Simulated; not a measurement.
# PdWSe4: what a guessed cell relaxes into

Where does this trial cell of PdWSe4 go when cell and atoms are let free?

Computed with an electronic-structure code (DFT PBE, scalar-relativistic, plane waves, PAW, unless a step's input says otherwise).

### Step 1. The system as given

The structure is cubic, space group F-43m (No. 216). The conventional cell has a = 8.926 Å, b = 8.926 Å, c = 8.926 Å, α = 90.00°, β = 90.00°, γ = 90.00°. Around Pd (site symmetry -43m) lie 4 Se at 1.96 Å. W (site symmetry -43m) is surrounded by 4 Se at 1.90 Å. Around Se (site symmetry 3m) lie 1 W at 1.90 Å and 1 Pd at 1.96 Å.

Structure file:

```cif
data_structure
_symmetry_space_group_name_H-M 'P 1'
_symmetry_Int_Tables_number 1
_cell_length_a 6.3117
_cell_length_b 6.3117
_cell_length_c 6.3117
_cell_angle_alpha 60.000
_cell_angle_beta 60.000
_cell_angle_gamma 60.000
_cell_volume 177.79
loop_
_atom_site_label
_atom_site_type_symbol
_atom_site_fract_x
_atom_site_fract_y
_atom_site_fract_z
_atom_site_occupancy
Pd1 Pd 0.25000 0.25000 0.25000 1
W1 W 0.50000 0.50000 0.50000 1
Se1 Se 0.37700 0.37700 0.37700 1
Se2 Se 0.37700 0.37700 0.86901 1
Se3 Se 0.37700 0.86901 0.37700 1
Se4 Se 0.86901 0.37700 0.37700 1
```

The cell is invented: random cell by space group and Wyckoff sites (F-43m, No. 216). Its size is a rough estimate.

### Step 2. Probe: one point on a coarse mesh

The input, input.yaml:

```yaml
crystal:
  lattice:
    - [0.0, 4.46302764, 4.46302764]
    - [4.46302764, 0.0, 4.46302764]
    - [4.46302764, 4.46302764, 0.0]
  atoms:
    - { symbol: Pd, position: [0.25, 0.25, 0.25] }
    - { symbol: W, position: [0.5, 0.5, 0.5] }
    - { symbol: Se, position: [0.37699822, 0.37699822, 0.37699822] }
    - { symbol: Se, position: [0.37699822, 0.37699822, 0.86900535] }
    - { symbol: Se, position: [0.37699822, 0.86900535, 0.37699822] }
    - { symbol: Se, position: [0.86900535, 0.37699822, 0.37699822] }
basis:
  ecutwfc: 420
kpoints:
  mp_grid: { grid: [4, 4, 4] }
hamiltonian:
  xc: pbe
scf:
  occupations: { method: gaussian, width: 0.1 }
  lower_state_search: "off"
output:
  forces: true
  stress: true
  eigenvalues: true
```

Run with:

```bash
$ dft run input.yaml --threads 1 --pin off --max-ram 2560MiB --backend cpu --events-out ev --progress --plain --runs-dir out
```

What it wrote (excerpt; [...] marks lines left out):

```text
[...]
SCF converged after 8 iterations
Free energy (F): -39209.922079 eV
[...]
E sigma→0 (E₀):  -39209.910013 eV
Entropy (-TS):   -0.024132 eV (-4.022 meV/atom)
Fermi energy:    7.515739 eV
[...]
--- Forces (eV/Å), atoms counted from 1 ---
  atom   1  Pd     0.00000000     0.00000000     0.00000000
  atom   2  W     -0.00000000     0.00000000    -0.00000000
  atom   3  Se    -4.27604197    -4.27604197    -4.27604197
  atom   4  Se     4.27604197     4.27604197    -4.27604197
  atom   5  Se     4.27604197    -4.27604197     4.27604197
  atom   6  Se    -4.27604197     4.27604197     4.27604197
[...]
--- Stress (GPa, compression-positive) ---
       83.034826       0.000000      -0.000000
        0.000000      83.034826       0.000000
       -0.000000       0.000000      83.034826
  P = ⅓ Tr σ = 83.0348 GPa (830.348 kbar)
--- Band table (eV; the first three rows and the last of 8) ---
[...]
```

Wall time 11 s (1 thread of Intel Xeon at 2.50GHz (Skylake/Cascade Lake), shared host); peak memory 0.46 GiB.

From the probe: pressure 83.0 GPa, largest force 7.41 eV/Å, gap on this mesh none (metal). A guess like this is first relaxed loosely on the coarse mesh.

### Step 3. Spin check on a coarse mesh

input.yaml: that of step 2 with these lines changed.

```diff
@@ -6,3 +6,3 @@
   atoms:
-    - { symbol: Pd, position: [0.25, 0.25, 0.25] }
+    - { symbol: Pd, position: [0.25, 0.25, 0.25], spin: 1.0 }
     - { symbol: W, position: [0.5, 0.5, 0.5] }
@@ -25 +25,4 @@
   eigenvalues: true
+  populations: true
+magnetization:
+  spin_polarized: true
```

Run with:

```bash
$ dft run input.yaml --threads 1 --pin off --max-ram 2560MiB --backend cpu --events-out ev --progress --plain --runs-dir out
```

What it wrote (excerpt; [...] marks lines left out):

```text
[...]
SCF converged after 16 iterations
Magnetization: -0.0000 μB (48.0000 up, 48.0000 down)
Absolute magnetization: 0.0000 μB (∫|ρ↑−ρ↓|, with the PAW one-centre terms)
Spin contamination: 0.0000 ħ² per cell (⟨S²⟩ above its minimum at these occupations)
[...]
       -0.000000       0.000000      83.034823
  P = ⅓ Tr σ = 83.0348 GPa (830.348 kbar)
--- Band table (eV; the first three rows and the last of 16) ---
[...]
--- Löwdin populations: 6 sites ---
  site symbol       q [e]    m [muB]
     0     Pd     17.0447    -0.0000
     1      W     14.1688    -0.0000
     2     Se     16.0518    -0.0000
     3     Se     16.0518    -0.0000
     4     Se     16.0518    -0.0000
     5     Se     16.0518    -0.0000
  spilling = 0.006035 (of n_electrons = 96.000000)
```

Wall time 45 s (1 thread of Intel Xeon at 2.50GHz (Skylake/Cascade Lake), shared host); peak memory 0.52 GiB.

By site:

| atom | Löwdin electrons |
| --- | --- |
| Pd1 | 17.04 |
| W2 | 14.17 |
| Se3 | 16.05 |
| Se4 | 16.05 |
| Se5 | 16.05 |
| Se6 | 16.05 |

The Löwdin counts miss 0.58 of the 96 electrons, which the atomic orbitals do not span, so they are no charges.

The same cell is solved with trial moments on Pd. The largest site moment that stays is 0.00 μB and the cell's total 0.00 μB. The workflow keeps spin only above 0.25 μB on a site, so the next run goes without spin.

[end of part 1 of 4]
